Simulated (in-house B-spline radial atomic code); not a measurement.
**Pr⁴⁺: density, ELF and screening along the radius**

How do the shells of Pr⁴⁺ show in real space, and how much do the settings move them?

The numbers are computed with in-house B-spline radial atomic code version 1 (several methods, spin-polarised, as named in each step; spherical all-electron atom at the radial basis limit), except any that are marked as measured or tabulated.

### Step 1. Starting point

- element: praseodymium (Z = 59)
- charge: +4
- electrons: 55
- configuration: [Xe] 4f1
- nucleus: point (non-relativistic runs) or finite (X2C runs)

Outer shells as boxes (Hund's rule):

[Xe] 4f1
```
[Xe] core
4f [↑ ][  ][  ][  ][  ][  ][  ]
```

Where spins are not typed, each open shell is filled with up spins first.

### Step 2. Hartree-Fock, X2C, [Xe] 4f1

Input settings:

```ini
Z = 59
electrons = 55.0
configuration = [Xe] 4f1
hamiltonian = x2c
method = hf
spin_polarised = True
nucleus = fermi
rms_radius = 4.8919
mass_number = 141
atomic_mass = 140.907659604
speed_of_light = 137.035999084
```

Command:

```console
> python run_scf.py task.json out
```

task.json lists these runs, among others, and the program works through them in turn.

The program writes no log. Results of the run, from its result record (rounded, main fields):

```text
{
  "status": "converged",
  "scf [iteration, energy, orbital gradient]": [
    [1, -9216.40133531, 0.648],
    [2, -9227.07091415, 0.383],
    [3, -9230.20794582, 0.102],
    [4, -9230.46107994, 0.0361],
    [5, -9230.48088906, 0.0145],
    [6, -9230.48507105, 0.00116],
    [7, -9230.48509245, 0.00047],
    [8, -9230.48509529, 4.9e-05],
    [9, -9230.48509533, 6.78e-06],
    [10, -9230.48509533, 8.73e-07],
    [11, -9230.48509533, 2.8e-08]
  ],
  "energy [hartree]": {"total": -9230.48509533, "kinetic": 9933.47142427, "nuclear": -22433.6948529, "coulomb": 3482.95045441, "exact_exchange": -213.212121107},
  "orbitals [hartree, bohr; first row names the columns]": [
    ["name", "occ", "eps", "<r>", "<r^2>", "<1/r>", "r_max"],
    ["1s up", 1.0, -1552.3567, 0.023419, 0.00075537, 68.703, 0.01462],
    ["1s down", 1.0, -1552.3567, 0.023419, 0.00075537, 68.703, 0.01462],
    ["2s up", 1.0, -255.44829, 0.10234, 0.012426, 15.781, 0.087035],
    ["2s down", 1.0, -255.4482, 0.10234, 0.012426, 15.781, 0.087035],
    ["2p up", 3.0, -228.76784, 0.090218, 0.0099536, 14.202, 0.06991],
    ["2p down", 3.0, -228.76791, 0.090218, 0.0099534, 14.202, 0.06991],
    ["3s up", 1.0, -58.435939, 0.27092, 0.084005, 5.6494, 0.2486],
    ["3s down", 1.0, -58.416373, 0.27086, 0.083961, 5.6509, 0.24858],
    ["3p up", 3.0, -49.766401, 0.26914, 0.084061, 5.1968, 0.24346],
    ["3p down", 3.0, -49.744377, 0.26905, 0.083997, 5.1985, 0.24342],
    ["3d up", 5.0, -37.458291, 0.24693, 0.071769, 4.8819, 0.20053],
    ["3d down", 5.0, -37.434486, 0.24677, 0.071659, 4.8842, 0.20048],
    ["4s up", 1.0, -13.932803, 0.61921, 0.43192, 2.3118, 0.57757],
    ["4s down", 1.0, -13.875332, 0.61903, 0.43164, 2.3121, 0.57739],
    ["4p up", 3.0, -10.973312, 0.65371, 0.48491, 2.1069, 0.60203],
    ["4p down", 3.0, -10.909267, 0.65354, 0.48463, 2.1069, 0.60181],
    ["4d up", 5.0, -6.5813936, 0.71754, 0.59491, 1.8354, 0.63305],
    ["4d down", 5.0, -6.4979098, 0.71761, 0.59498, 1.8344, 0.63279],
    ["5s up", 1.0, -3.3850059, 1.4433, 2.3257, 0.91821, 1.3202],
    ["5s down", 1.0, -3.3630446, 1.4477, 2.34, 0.91418, 1.3229],
    ["5p up", 3.0, -2.4926464, 1.6152, 2.9236, 0.80561, 1.4593],
    ["5p down", 3.0, -2.4752501, 1.6216, 2.9464, 0.80123, 1.4634],
    ["4f up", 1.0, -2.1769884, 0.90764, 1.0133, 1.3801, 0.66421]
  ],
  "sum_r [bohr^k]": {"-1": 389.1441, "1": 31.26266, "2": 34.48601},
  "specific_mass_shift [hartree m_e]": -3140.738,
  "radius_at_0.001 [bohr]": 3.272,
  "radius_enclosing_fraction [bohr]": {"0.5": 0.3766, "0.9": 1.379, "0.99": 2.411},
  "slater [hartree]": {
    "F0(5p up,5p up)": 0.55661,
    "F2(5p up,5p up)": 0.30414,
    "F0(5p up,5p down)": 0.55553,
    "F2(5p up,5p down)": 0.30365,
    "F0(5p up,4f up)": 0.66247,
    "F2(5p up,4f up)": 0.23965,
    "G2(5p up,4f up)": 0.12017,
    "G4(5p up,4f up)": 0.094876,
    "F0(5p down,5p down)": 0.55446,
    "F2(5p down,5p down)": 0.30318,
    "F0(5p down,4f up)": 0.66027,
    "F2(5p down,4f up)": 0.23819,
    "F0(4f up,4f up)": 1.0105,
    "F2(4f up,4f up)": 0.49006,
    "F4(4f up,4f up)": 0.30948,
    "F6(4f up,4f up)": 0.22323
  }
}
```

Wall time 0.69 s (1 thread, shared host).

radius_at_0.001 is where the density falls to 0.001 electrons per bohr³.

The record's radial tables, every 2nd point:

```csv
r (bohr),4πr²n (1/bohr),ELF,screened charge r·V (e),reduced gradient s,4πr²(n↑−n↓)
0.00406,30.98,0.9989,57.46,0.6182,-0.00001
0.00614,48.22,0.9975,56.71,0.5931,-0.00002
0.00929,66.86,0.9919,55.65,0.6126,-0.00002
0.0141,78.44,0.9576,54.16,0.6767,-0.00003
0.0213,75.14,0.7257,52.15,0.7403,-0.00007
0.0322,67.77,0.3313,49.46,0.5748,-0.0002131
0.0486,82.61,0.4947,45.87,0.2866,-0.0007285
0.0736,102.5,0.7483,41.28,0.3795,-0.002252
0.111,82.59,0.4519,35.93,0.4980,-0.002845
0.168,81.17,0.4781,29.74,0.2159,0.02591
0.255,78.66,0.7504,23.27,0.4562,0.1936
0.385,33.88,0.1989,17.52,0.5167,0.6223
0.583,38.30,0.7381,11.95,0.2768,1.088
0.881,19.11,0.4412,7.867,0.7003,0.9597
1.33,9.090,0.5137,5.406,0.4824,0.4149
2.02,3.611,0.7853,4.212,1.169,0.04823
3.05,0.2617,0.1679,4.007,4.440,-0.001128
4.61,0.001659,0.0003705,4.000,34.30,-0.00003
```

### Step 3. LDA (PW92), X2C, [Xe] 4f1

Changes to the settings of step 2:

```diff
@@ -4,3 +4,3 @@
 hamiltonian = x2c
-method = hf
+method = lda,pw
 spin_polarised = True
```

Results of the run:

```text
{
  "status": "converged",
  "scf [iteration, energy, orbital gradient]": [
    [1, -9212.02058678, 0.628],
    [2, -9219.07919805, 0.554],
    [3, -9225.93116443, 0.0919],
    [4, -9226.19027519, 0.0244],
    [5, -9226.19972192, 0.00939],
    [6, -9226.2022144, 0.00351],
    [7, -9226.2024563, 0.000137],
    [8, -9226.20245653, 5.48e-06],
    [9, -9226.20245653, 3.69e-07]
  ],
  "energy [hartree]": {"total": -9226.20245653, "kinetic": 9924.00796972, "nuclear": -22424.8638579, "coulomb": 3483.9694691, "xc": -209.316037489},
  "orbitals [hartree, bohr; first row names the columns]": [
    ["name", "occ", "eps", "<r>"],
    ["1s up", 1.0, -1533.2595, 0.023447],
    ["1s down", 1.0, -1533.2595, 0.023447],
    ["2s up", 1.0, -248.31236, 0.10255],
    ["2s down", 1.0, -248.31201, 0.10255],
    ["2p up", 3.0, -222.79806, 0.090214],
    ["2p down", 3.0, -222.79783, 0.090214],
    ["3s up", 1.0, -55.130844, 0.27248],
    ["3s down", 1.0, -55.118494, 0.27244],
    ["3p up", 3.0, -47.016872, 0.27037],
    ["3p down", 3.0, -47.004657, 0.27032],
    ["3d up", 5.0, -35.439817, 0.24776],
    ["3d down", 5.0, -35.430156, 0.2477],
    ["4s up", 1.0, -12.472135, 0.62024],
    ["4s down", 1.0, -12.440849, 0.62021],
    ["4p up", 3.0, -9.7963493, 0.65514],
    ["4p down", 3.0, -9.7651503, 0.65514],
    ["4d up", 5.0, -5.9277249, 0.71708],
    ["4d down", 5.0, -5.8969791, 0.71728],
    ["5s up", 1.0, -2.988533, 1.4249],
    ["5s down", 1.0, -2.9719395, 1.4284],
    ["5p up", 3.0, -2.2671012, 1.6054],
    ["5p down", 3.0, -2.2541597, 1.6103],
    ["4f up", 1.0, -1.8125809, 0.92753]
  ],
  "sum_r [bohr^k]": {"-1": 388.9794, "1": 31.20868, "2": 34.28888}
}
```

Wall time 0.37 s (1 thread, shared host).

The record's radial tables, every 4th point:

```csv
r (bohr),4πr²n (1/bohr),ELF,screened charge r·V (e),reduced gradient s,4πr²(n↑−n↓)
0.00405,30.84,0.9989,57.46,0.6192,0.00000
0.00927,66.65,0.9919,55.66,0.6126,-0.00001
0.0212,75.23,0.7306,52.18,0.7389,-0.00003
0.0485,82.45,0.4924,45.90,0.2885,-0.0003547
0.111,82.73,0.4534,35.93,0.4959,0.0005751
0.253,79.17,0.7494,23.39,0.4475,0.1911
0.580,38.16,0.7307,12.00,0.2767,1.058
1.33,9.190,0.5210,5.386,0.4910,0.4194
3.03,0.2682,0.1614,4.008,4.392,0.001393
```

### Step 4. TPSS, X2C, [Xe] 4f1

Changes to the settings of step 3:

```diff
@@ -4,3 +4,3 @@
 hamiltonian = x2c
-method = lda,pw
+method = tpss,tpss
 spin_polarised = True
```

Results of the run:

```text
{
  "status": "converged",
  "scf [iteration, energy, orbital gradient]": [
    [1, -9233.39717872, 0.0901],
    [2, -9233.40128067, 0.00195],
    [3, -9233.40135245, 0.000471],
    [4, -9233.40135339, 0.000174],
    [5, -9233.40135347, 2.58e-05],
    [6, -9233.40135347, 8.43e-06],
    [7, -9233.40135347, 1.97e-06],
    [8, -9233.40135347, 1.04e-07]
  ],
  "energy [hartree]": {"total": -9233.40135347, "kinetic": 9934.8493794, "nuclear": -22435.4938705, "coulomb": 3483.83536281, "xc": -216.592225208},
  "orbitals [hartree, bohr; first row names the columns]": [
    ["name", "occ", "eps", "<r>"],
    ["1s up", 1.0, -1536.2337, 0.023418],
    ["1s down", 1.0, -1536.2337, 0.023418],
    ["2s up", 1.0, -248.74273, 0.10242],
    ["2s down", 1.0, -248.74277, 0.10242],
    ["2p up", 3.0, -222.95898, 0.090173],
    ["2p down", 3.0, -222.959, 0.090173],
    ["3s up", 1.0, -55.316674, 0.27184],
    ["3s down", 1.0, -55.307024, 0.2718],
    ["3p up", 3.0, -47.102683, 0.26997],
    ["3p down", 3.0, -47.092493, 0.26992],
    ["3d up", 5.0, -35.440153, 0.24768],
    ["3d down", 5.0, -35.431367, 0.24762],
    ["4s up", 1.0, -12.552815, 0.61994],
    ["4s down", 1.0, -12.522164, 0.61988],
    ["4p up", 3.0, -9.8467371, 0.65473],
    ["4p down", 3.0, -9.8148847, 0.65467],
    ["4d up", 5.0, -5.9356224, 0.71683],
    ["4d down", 5.0, -5.9020279, 0.71696],
    ["5s up", 1.0, -2.9906904, 1.4302],
    ["5s down", 1.0, -2.9731587, 1.4345],
    ["5p up", 3.0, -2.2674496, 1.6065],
    ["5p down", 3.0, -2.2538411, 1.612],
    ["4f up", 1.0, -1.7876149, 0.9307]
  ],
  "sum_r [bohr^k]": {"-1": 389.1817, "1": 31.22028, "2": 34.31545}
}
```

Wall time 0.51 s (1 thread, shared host).

Meta-GGA runs start from a PBE run whose iterations are not counted.

The record's radial tables, every 4th point:

```csv
r (bohr),4πr²n (1/bohr),ELF,screened charge r·V (e),reduced gradient s,4πr²(n↑−n↓)
0.00405,30.92,0.9989,57.46,0.6189,0.00002
0.00927,66.78,0.9919,55.66,0.6128,0.00004
0.0212,75.25,0.7303,52.18,0.7399,-0.00002
0.0485,82.49,0.4928,45.89,0.2874,-0.0003758
0.111,82.59,0.4525,35.93,0.4974,-0.0005105
0.254,78.91,0.7497,23.33,0.4525,0.1920
0.580,38.32,0.7329,12.00,0.2747,1.058
1.33,9.186,0.5227,5.391,0.4839,0.4230
3.03,0.2649,0.1580,4.008,4.384,0.001396
```

### Step 5. LDA (VWN5), X2C, [Xe] 5f1

Changes to the settings of step 4:

```diff
@@ -2,5 +2,5 @@
 electrons = 55.0
-configuration = [Xe] 4f1
+configuration = [Xe] 5f1
 hamiltonian = x2c
-method = tpss,tpss
+method = lda,vwn
 spin_polarised = True
```

Results of the run:

```text
{
  "status": "converged",
  "scf [iteration, energy, orbital gradient]": [
    [1, -9211.64212866, 0.628],
    [2, -9219.29134943, 0.483],
    [3, -9224.6518746, 0.0877],
    [4, -9224.86778105, 0.0183],
    [5, -9224.87442444, 0.00958],
    [6, -9224.87707025, 0.00179],
    [7, -9224.87710042, 5.64e-05],
    [8, -9224.87710047, 5.82e-06],
    [9, -9224.87710048, 2.74e-07]
  ],
  "energy [hartree]": {"total": -9224.87710048, "kinetic": 9922.9906336, "nuclear": -22396.1170896, "coulomb": 3456.86041423, "xc": -208.611058677},
  "orbitals [hartree, bohr; first row names the columns]": [
    ["name", "occ", "eps", "<r>"],
    ["1s up", 1.0, -1533.7556, 0.023448],
    ["1s down", 1.0, -1533.7557, 0.023448],
    ["2s up", 1.0, -248.84314, 0.10255],
    ["2s down", 1.0, -248.84315, 0.10255],
    ["2p up", 3.0, -223.32341, 0.090221],
    ["2p down", 3.0, -223.32346, 0.090221],
    ["3s up", 1.0, -55.703677, 0.27248],
    ["3s down", 1.0, -55.702611, 0.27248],
    ["3p up", 3.0, -47.58845, 0.27037],
    ["3p down", 3.0, -47.587407, 0.27037],
    ["3d up", 5.0, -36.008569, 0.24777],
    ["3d down", 5.0, -36.007754, 0.24777],
    ["4s up", 1.0, -12.980278, 0.61814],
    ["4s down", 1.0, -12.978473, 0.61817],
    ["4p up", 3.0, -10.292871, 0.65197],
    ["4p down", 3.0, -10.291202, 0.652],
    ["4d up", 5.0, -6.4041177, 0.71001],
    ["4d down", 5.0, -6.4026301, 0.71005],
    ["5s up", 1.0, -3.2658875, 1.3925],
    ["5s down", 1.0, -3.2620897, 1.39],
    ["5p up", 3.0, -2.5117701, 1.5574],
    ["5p down", 3.0, -2.5051672, 1.552],
    ["5f up", 1.0, -0.72728061, 3.2816]
  ],
  "sum_r [bohr^k]": {"-1": 388.493, "1": 33.07871, "2": 43.89268}
}
```

Wall time 0.33 s (1 thread, shared host).

The record's radial tables, every 4th point:

```
r (bohr)  4πr²n (1/bohr)       ELF  screened charge r·V (e)  reduced gradient s  4πr²(n↑−n↓)
 0.00486           37.92    0.9985                    57.17              0.6024     -0.00009
  0.0118           74.95    0.9800                    54.86              0.6444   -0.0002082
  0.0287           68.67    0.4001                    50.30              0.6594   -0.0007809
  0.0697           101.8    0.7410                    41.97              0.3545    -0.001284
   0.169           81.63    0.4866                    29.74              0.2176    0.0007977
   0.412           32.27    0.2100                    16.82              0.3630      0.05957
    1.00           13.21    0.2800                    7.370              0.6674    -0.004416
    2.43           1.461    0.1183                    4.278               1.690       0.3369
    5.90         0.03445  0.002351                    4.002               6.185      0.03444
```

### Step 6. LDA (VWN5), non-rel., [Kr] 4d10 4f1 5s2 5p5 5f1

Input settings:

```ini
Z = 59
electrons = 55.0
configuration = [Kr] 4d10 4f1 5s2 5p5 5f1
hamiltonian = nr
method = lda,vwn
spin_polarised = True
```

Results of the run:

```text
{
  "status": "converged",
  "scf [iteration, energy, orbital gradient]": [
    [1, -8894.3858698, 0.693],
    [2, -8903.90408595, 0.697],
    [3, -8912.60606365, 0.107],
    [4, -8912.94400051, 0.0229],
    [5, -8912.95301848, 0.0109],
    [6, -8912.95663088, 0.00175],
    [7, -8912.95667646, 7.33e-05],
    [8, -8912.95667655, 8.27e-06],
    [9, -8912.95667655, 4.83e-07]
  ],
  "energy [hartree]": {"total": -8912.95667655, "kinetic": 8908.93085395, "nuclear": -21009.8111961, "coulomb": 3388.125246, "xc": -200.20158037},
  "orbitals [hartree, bohr; first row names the columns]": [
    ["name", "occ", "eps", "<r>"],
    ["1s up", 1.0, -1459.5054, 0.025752],
    ["1s down", 1.0, -1459.5025, 0.025752],
    ["2s up", 1.0, -229.64135, 0.11016],
    ["2s down", 1.0, -229.63897, 0.11015],
    ["2p up", 3.0, -217.6235, 0.093549],
    ["2p down", 3.0, -217.62064, 0.093549],
    ["3s up", 1.0, -51.214991, 0.28779],
    ["3s down", 1.0, -51.195565, 0.28774],
    ["3p up", 3.0, -45.9794, 0.27752],
    ["3p down", 3.0, -45.961041, 0.27746],
    ["3d up", 5.0, -36.191814, 0.24839],
    ["3d down", 5.0, -36.177508, 0.24832],
    ["4s up", 1.0, -11.775685, 0.65068],
    ["4s down", 1.0, -11.735447, 0.65061],
    ["4p up", 3.0, -9.8005154, 0.66845],
    ["4p down", 3.0, -9.7601124, 0.66833],
    ["4d up", 5.0, -6.3143721, 0.71342],
    ["4d down", 5.0, -6.2733463, 0.71311],
    ["4f up", 1.0, -2.1971808, 0.88203],
    ["5s up", 1.0, -3.0261497, 1.471],
    ["5s down", 1.0, -2.9761156, 1.4716],
    ["5p up", 3.0, -2.4323614, 1.6013],
    ["5p down", 2.0, -2.382907, 1.6026],
    ["5f up", 1.0, -0.73017074, 3.2617]
  ],
  "sum_r [bohr^k]": {"-1": 356.0985, "1": 33.09668, "2": 43.6794}
}
```

Run time: 0.22 s. Hardware: 1 thread, shared host.

The record's radial tables, every 4th point:

```csv
r (bohr),4πr²n (1/bohr),ELF,screened charge r·V (e),reduced gradient s,4πr²(n↑−n↓)
0.00485,24.28,0.9985,57.30,0.4369,-0.00002
0.0118,64.03,0.9864,55.06,0.5574,0.001702
0.0286,68.85,0.4966,50.58,0.6802,0.02365
0.0695,97.56,0.7098,42.29,0.3201,0.03986
0.169,79.86,0.4493,29.94,0.2364,0.1231
0.410,32.62,0.2006,16.89,0.4128,0.9557
0.995,13.73,0.3007,7.319,0.7367,1.033
2.42,1.554,0.1505,4.284,1.612,0.5359
5.87,0.03468,0.002353,4.002,6.169,0.03467
```

### Step 7. Results

| run | total energy (hartree) | highest level (eV) | radius holding 50 / 90 / 99 % (bohr) | radius at n = 0.001 (bohr) | ELF minima on the full grid (bohr) |
| --- | --- | --- | --- | --- | --- |
| Hartree-Fock, X2C, [Xe] 4f1 | -9230.4851 | -59.239 | 0.377 / 1.38 / 2.41 | 3.27 | 0.032, 0.14, 0.39, 1.1 |
| LDA (PW92), X2C, [Xe] 4f1 | -9226.2025 | -49.323 | 0.377 / 1.37 / 2.40 | 3.26 | 0.032, 0.14, 0.38, 1.1 |
| TPSS, X2C, [Xe] 4f1 | -9233.4014 | -48.643 | 0.377 / 1.38 / 2.40 | 3.26 | 0.032, 0.14, 0.38, 1.1 |
| LDA (VWN5), X2C, [Xe] 5f1 | -9224.8771 | -19.790 | 0.377 / 1.44 / 3.16 | 4.18 | 0.036, 0.14, 0.41, 1.0 |
| LDA (VWN5), non-rel., [Kr] 4d10 4f1 5s2 5p5 5f1 | -8912.9567 | -19.869 | 0.383 / 1.42 / 3.16 | 4.17 | 0.036, 0.14, 0.41, 0.99 |

What this shows: In the first run ELF has 4 minima on the grid, which mark the borders between shells. On the record's full grid the screened charge (r times the electrostatic potential) falls from 58.9 near the nucleus to 4.00 at 5.7 bohr; far out it tends to the net charge, 4. The radius that holds 99 % of the electrons runs from 2.40 bohr (TPSS, X2C, [Xe] 4f1) to 3.16 bohr (LDA (VWN5), non-rel., [Kr] 4d10 4f1 5s2 5p5 5f1). The grid is coarse (about 23 % a step), so the places of minima are rough. For X2C runs ELF uses the non-relativistic kinetic energy density, and the fields carry no picture-change correction.
